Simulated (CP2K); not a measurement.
# C2H7BF− (SMILES CC[BH2-]F), step by step, part 3 of 3

CP2K 2026.2. The steps go on from the part before.

### 8 Energy and forces at GFN2-xTB (run 7)

File qs.inp:

```
&FORCE_EVAL
    METHOD QUICKSTEP
    &DFT
        CHARGE -1
        &QS
            METHOD XTB
            EPS_DEFAULT 1.0E-10
            &XTB
                GFN_TYPE TBLITE
                &TBLITE
                    METHOD GFN2
                &END TBLITE
                CHECK_ATOMIC_CHARGES F
            &END XTB
        &END QS
        &POISSON
            PERIODIC NONE
            POISSON_SOLVER ANALYTIC
        &END POISSON
        &SCF
            SCF_GUESS ATOMIC
            EPS_SCF 1.0E-07
            MAX_SCF 250
            ADDED_MOS 8
            EPS_DIIS 1.0E-04
            &DIAGONALIZATION
                ALGORITHM STANDARD
            &END DIAGONALIZATION
            &MIXING
                METHOD DIRECT_P_MIXING
                ALPHA 0.4
            &END MIXING
            &SMEAR ON
                METHOD FERMI_DIRAC
                ELECTRONIC_TEMPERATURE [K] 300
            &END SMEAR
        &END SCF
        &PRINT
            &MOMENTS
                PERIODIC F
                REFERENCE COM
                MAX_MOMENT 1
            &END MOMENTS
            &MO ON
                ENERGIES T
                OCCUPATION_NUMBERS T
                NDIGITS 6
                &EACH
                    QS_SCF 0
                &END EACH
                ADD_LAST NUMERIC
            &END MO
            &HIRSHFELD OFF
            &END HIRSHFELD
        &END PRINT
    &END DFT
    &SUBSYS
        &CELL
            ABC 13.2 12.2 11.2
            PERIODIC NONE
        &END CELL
        &COORD
            UNIT bohr
            C      4.2482366     2.0060123    -1.1133681
            C      4.5937352    -0.8325075    -1.4699216
            B      3.6413700    -2.5286501     0.9753462
            F     -3.1366808    -1.8278943     1.7063849
            H      5.3359252     2.6542073     0.5122122
            H      4.8490183     3.1051904    -2.7708657
            H      2.2656871     2.4225646    -0.7510131
            H      3.5613401    -1.4020899    -3.1744923
            H      6.5990748    -1.2164432    -1.8456936
            H      4.6376525    -1.8099683     2.9365229
            H      4.0728511    -4.7749297     0.6086638
        &END COORD
        &TOPOLOGY
            &CENTER_COORDINATES
            &END CENTER_COORDINATES
        &END TOPOLOGY
    &END SUBSYS
    &PRINT
        &FORCES ON
        &END FORCES
    &END PRINT
&END FORCE_EVAL

&GLOBAL
    PROJECT_NAME qs
    RUN_TYPE ENERGY_FORCE
    PRINT_LEVEL MEDIUM
&END GLOBAL
```

Run with:

```console
$ OMP_NUM_THREADS=1 cp2k.psmp -i qs.inp > qs.out 2>&1
```

Log:

```text
CP2K| version string:                                       CP2K version 2026.2
 CP2K| Input file name                                                    qs.inp

 GLOBAL| Basis set file name                                           BASIS_SET
 GLOBAL| Potential file name                                           POTENTIAL
 GLOBAL| Coordinate file name                                      __STD_INPUT__
 GLOBAL| Method name                                                        CP2K
 GLOBAL| Project name                                                         qs
 GLOBAL| Run type                                                   ENERGY_FORCE
 GLOBAL| FFT library                                                       FFTW3
 GLOBAL| Diagonalization library                                       ScaLAPACK
 GLOBAL| Global print level                                               MEDIUM
 GLOBAL| Total number of message passing processes                             1
 GLOBAL| Number of threads for this process                                    1
 GLOBAL| CPU model name                                 Intel(R) Xeon(R) 6975P-C

 CELL| Volume [angstrom^3]:                                          1803.648000
 CELL| Vector a [angstrom]:      13.200     0.000     0.000   |a| =    13.200000
 CELL| Vector b [angstrom]:       0.000    12.200     0.000   |b| =    12.200000
 CELL| Vector c [angstrom]:       0.000     0.000    11.200   |c| =    11.200000
 CELL| Angle (b,c), alpha [degree]:                                    90.000000
 CELL| Angle (a,c), beta  [degree]:                                    90.000000
 CELL| Angle (a,b), gamma [degree]:                                    90.000000
 CELL| Numerically orthorhombic:                                             YES
 CELL| Periodicity                                                          NONE

 GENERATE|  Preliminary Number of Bonds generated:                             0
 GENERATE|  Achieved consistency in connectivity generation.

                  #####   #####        #     #   #     #       #
                 #     # #     #      #    ##### #     #   # #####  ####
                 #     # #           #       #   ###   #       #   #    #
                 #     #  #####     #        #   #  #  #   #   #   ######
                 #   # #       #   #         #   #   # #   #   #   #
                 #    #  #     #  #          #   #  #  # # #   #    #   #
                  #### #  #####  #           #   ###   ##  #   #     ###

                                   GFN2-xTB
                                 Version 0.0

 xTB| Parameter file                                             xTB1_parameters
 xTB| Basis expansion STO-NG                                                   6
 xTB| Basis expansion STO-NG for Hydrogen                                      4
 xTB| Repulsive pair potential accuracy                               0.1000E-09
 xTB| Repulsive enhancement factor                                      0.000000
 xTB| Halogen interaction potential                                            T
 xTB| Halogen interaction potential cutoff radius                         20.000
 xTB| Nonbonded interactions                                                   F
 xTB| vdW potential type:                                              DFTD3(BJ)
 xTB| D3 Dispersion: Parameter                                         dftd3.dat
 xTB| Huckel constants ks kp kd                        1.850     2.250     2.000
 xTB| Huckel constants ksp k2sh                                  2.080     2.850
 xTB| Mataga-Nishimoto exponent                                            2.000
 xTB| Repulsion potential exponent                                         1.500
 xTB| Coordination number scaling kcn(s) kcn(p) kc     0.006    -0.003    -0.005
 xTB| Electronegativity scaling                                           -0.007
 xTB| Halogen potential scaling kxr kx2                          1.300     0.440
 xTB| SCC mixer:                                                       AUTO
 xTB| tblite accuracy:                                                 1.000E+00
 xTB| tblite SCC mixer damping:                                            0.400
 xTB| tblite SCC mixer iterations:                                           250
 xTB| tblite SCC mixer memory:                                               250
 xTB| tblite SCC mixer solver:                                         GVD
 xTB| tblite SCC mixer omega0:                                         1.000E-02
 xTB| tblite SCC mixer min weight:                                     1.000E+00
 xTB| tblite SCC mixer max weight:                                     1.000E+05
 xTB| tblite SCC mixer weight factor:                                  1.000E-02

 ATOMIC KIND INFORMATION

  1. Atomic kind: C                                     Number of atoms:       2

     Orbital Basis Set                                                 C _STO-4G

       Number of orbital shell sets:                                           2
       Number of orbital shells:                                               2
       Number of primitive Cartesian functions:                                8
       Number of Cartesian basis functions:                                    4
       Number of spherical basis functions:                                    4
       Norm type:                                                              3

     AE Potential information for                                         Carbon
       Gaussian exponent of the core charge distribution:               3.373250
       Electronic configuration (s p d ...):                       2   2   0   0

[... 116 lines left out ...]
  Step     Update method      Time    Convergence         Total energy    Change
[... 203 lines left out ...]
   203 TBLite/Diag 0.40E+00    0.0     0.05765504       -13.9489765687 -2.00E-02
   204 TBLite/Diag 0.40E+00    0.0     1.60217305       -12.5873216027  1.36E+00
   205 TBLite/Diag 0.40E+00    0.0     1.63044074       -13.8362070904 -1.25E+00
   206 TBLite/Diag 0.40E+00    0.0     0.13923455       -13.9292753658 -9.31E-02
   207 TBLite/Diag 0.40E+00    0.0     0.05851600       -13.9490689601 -1.98E-02
   208 TBLite/Diag 0.40E+00    0.0     1.60232155       -12.5867214838  1.36E+00
   209 TBLite/Diag 0.40E+00    0.0     1.63072501       -13.8362299745 -1.25E+00
   210 TBLite/Diag 0.40E+00    0.0     0.13940842       -13.9293716328 -9.31E-02
   211 TBLite/Diag 0.40E+00    0.0     0.05903079       -13.9491197018 -1.97E-02
   212 TBLite/Diag 0.40E+00    0.0     1.60243293       -12.5863264269  1.36E+00
   213 TBLite/Diag 0.40E+00    0.0     1.63091849       -13.8361737475 -1.25E+00
   214 TBLite/Diag 0.40E+00    0.0     0.13967869       -13.9294691227 -9.33E-02
   215 TBLite/Diag 0.40E+00    0.0     0.05975397       -13.9491875129 -1.97E-02
   216 TBLite/Diag 0.40E+00    0.0     1.60282202       -12.5852869003  1.36E+00
   217 TBLite/Diag 0.40E+00    0.0     1.63138383       -13.8364933902 -1.25E+00
   218 TBLite/Diag 0.40E+00    0.0     0.13967653       -13.9296452360 -9.32E-02
   219 TBLite/Diag 0.40E+00    0.0     0.06060955       -13.9492704613 -1.96E-02
   220 TBLite/Diag 0.40E+00    0.0     1.60314200       -12.5843365702  1.36E+00
   221 TBLite/Diag 0.40E+00    0.0     1.63180658       -13.8367939134 -1.25E+00
   222 TBLite/Diag 0.40E+00    0.0     0.13964275       -13.9297959397 -9.30E-02
   223 TBLite/Diag 0.40E+00    0.0     0.06127990       -13.9493353914 -1.95E-02
   224 TBLite/Diag 0.40E+00    0.0     1.60328045       -12.5838254003  1.37E+00
   225 TBLite/Diag 0.40E+00    0.0     1.63204186       -13.8368614299 -1.25E+00
   226 TBLite/Diag 0.40E+00    0.0     0.13976534       -13.9298916510 -9.30E-02
   227 TBLite/Diag 0.40E+00    0.0     0.06186088       -13.9493887554 -1.95E-02
   228 TBLite/Diag 0.40E+00    0.0     1.60344534       -12.5832932102  1.37E+00
   229 TBLite/Diag 0.40E+00    0.0     1.63228370       -13.8369607909 -1.25E+00
   230 TBLite/Diag 0.40E+00    0.0     0.13987444       -13.9299982183 -9.30E-02
   231 TBLite/Diag 0.40E+00    0.0     0.06252906       -13.9494491784 -1.95E-02
   232 TBLite/Diag 0.40E+00    0.0     1.60367298       -12.5825988421  1.37E+00
   233 TBLite/Diag 0.40E+00    0.0     1.63259017       -13.8371791994 -1.25E+00
   234 TBLite/Diag 0.40E+00    0.0     0.13988573       -13.9301241945 -9.29E-02
   235 TBLite/Diag 0.40E+00    0.0     0.06319915       -13.9495102836 -1.94E-02
   236 TBLite/Diag 0.40E+00    0.0     1.60384510       -12.5820163317  1.37E+00
   237 TBLite/Diag 0.40E+00    0.0     1.63284822       -13.8373429440 -1.26E+00
   238 TBLite/Diag 0.40E+00    0.0     0.13991737       -13.9302296326 -9.29E-02
   239 TBLite/Diag 0.40E+00    0.0     0.06377936       -13.9495623915 -1.93E-02
   240 TBLite/Diag 0.40E+00    0.0     1.60396431       -12.5815754182  1.37E+00
   241 TBLite/Diag 0.40E+00    0.0     1.63304667       -13.8374277580 -1.26E+00
   242 TBLite/Diag 0.40E+00    0.0     0.14000230       -13.9303165432 -9.29E-02
   243 TBLite/Diag 0.40E+00    0.0     0.06433964       -13.9496112579 -1.93E-02
   244 TBLite/Diag 0.40E+00    0.0     1.60410033       -12.5811068718  1.37E+00
   245 TBLite/Diag 0.40E+00    0.0     1.63325470       -13.8375438768 -1.26E+00
   246 TBLite/Diag 0.40E+00    0.0     0.14006365       -13.9304094132 -9.29E-02
   247 TBLite/Diag 0.40E+00    0.0     0.06492536       -13.9496619715 -1.93E-02
   248 TBLite/Diag 0.40E+00    0.0     1.60424227       -12.5806157069  1.37E+00
   249 TBLite/Diag 0.40E+00    0.0     1.63347019       -13.8376872279 -1.26E+00
   250 TBLite/Diag 0.40E+00    0.0     0.14009557       -13.9305033777 -9.28E-02

  Leaving inner SCF loop after reaching   250 steps.

  Core Hamiltonian energy:                                    -14.38487997036575
  Repulsive potential energy:                                   0.11714968757309
  Electrostatic energy:                                         0.34202355505325
  Self-consistent dispersion energy:                           -0.00480416541025
  Non-self consistent dispersion energy:                        0.00000751540538
  Correction for halogen bonding:                               0.00000000000000
  Electronic entropic energy:                                  -0.00000000000000
  Fermi energy:                                                -0.08421145172200

  Total energy:                                               -13.93050337774426
  Total energy (extrapolated to T->0):                        -13.93050337774426

 *******************************************************************************
 *   ___                                                                       *
 *  /   \                                                                      *
 * [ABORT]                                                                     *
 *  \___/     SCF run NOT converged. To continue the calculation regardless,   *
 *    |             please set the keyword IGNORE_CONVERGENCE_FAILURE.         *
 *  O/|                                                                        *
 * /| |                                                                        *
 * / \                                                            qs_scf.F:702 *
 *******************************************************************************

 ===== Routine Calling Stack =====

            4 scf_env_do_scf
            3 qs_energies
            2 qs_forces
            1 CP2K
```

Run time: 1.4 s. Hardware: 1 thread of Intel Xeon 6975P-C (Granite Rapids), shared host; peak memory 0.18 GiB.

No converged result was reached.

### 9 Results

What follows sums up all 3 parts.

| quantity | value |
| --- | --- |
| run 1, GFN2-xTB: total energy | -14.06405 Eh |
| run 1, GFN2-xTB: HOMO energy | -4.36 eV |
| run 1, GFN2-xTB: LUMO energy | 8.06 eV |
| run 1, GFN2-xTB: HOMO–LUMO gap | 12.42 eV |
| run 1, GFN2-xTB: largest force on an atom | 0.026 eV/Å |
| run 2, GFN2-xTB: total energy | -14.04305 Eh |
| run 2, GFN2-xTB: HOMO energy | -4.53 eV |
| run 2, GFN2-xTB: LUMO energy | 3.12 eV |
| run 2, GFN2-xTB: HOMO–LUMO gap | 7.65 eV |
| run 2, GFN2-xTB: largest force on an atom | 2.244 eV/Å |
| run 3, GFN2-xTB: total energy | -14.01320 Eh |
| run 3, GFN2-xTB: HOMO energy | -3.93 eV |
| run 3, GFN2-xTB: LUMO energy | -0.03 eV |
| run 3, GFN2-xTB: HOMO–LUMO gap | 3.90 eV |
| run 3, GFN2-xTB: largest force on an atom | 2.071 eV/Å |
| run 4, GFN2-xTB: total energy | -13.99053 Eh |
| run 4, GFN2-xTB: HOMO energy | -3.43 eV |
| run 4, GFN2-xTB: LUMO energy | -1.42 eV |
| run 4, GFN2-xTB: HOMO–LUMO gap | 2.01 eV |
| run 4, GFN2-xTB: largest force on an atom | 1.305 eV/Å |
| run 5, GFN2-xTB: total energy | -13.97780 Eh |
| run 5, GFN2-xTB: HOMO energy | -3.13 eV |
| run 5, GFN2-xTB: LUMO energy | -2.14 eV |
| run 5, GFN2-xTB: HOMO–LUMO gap | 0.99 eV |
| run 5, GFN2-xTB: largest force on an atom | 2.081 eV/Å |
| run 6, GFN2-xTB | no result (not converged) |
| run 7, GFN2-xTB | no result (not converged) |

What this shows: 2 of the 7 runs did not end normally.
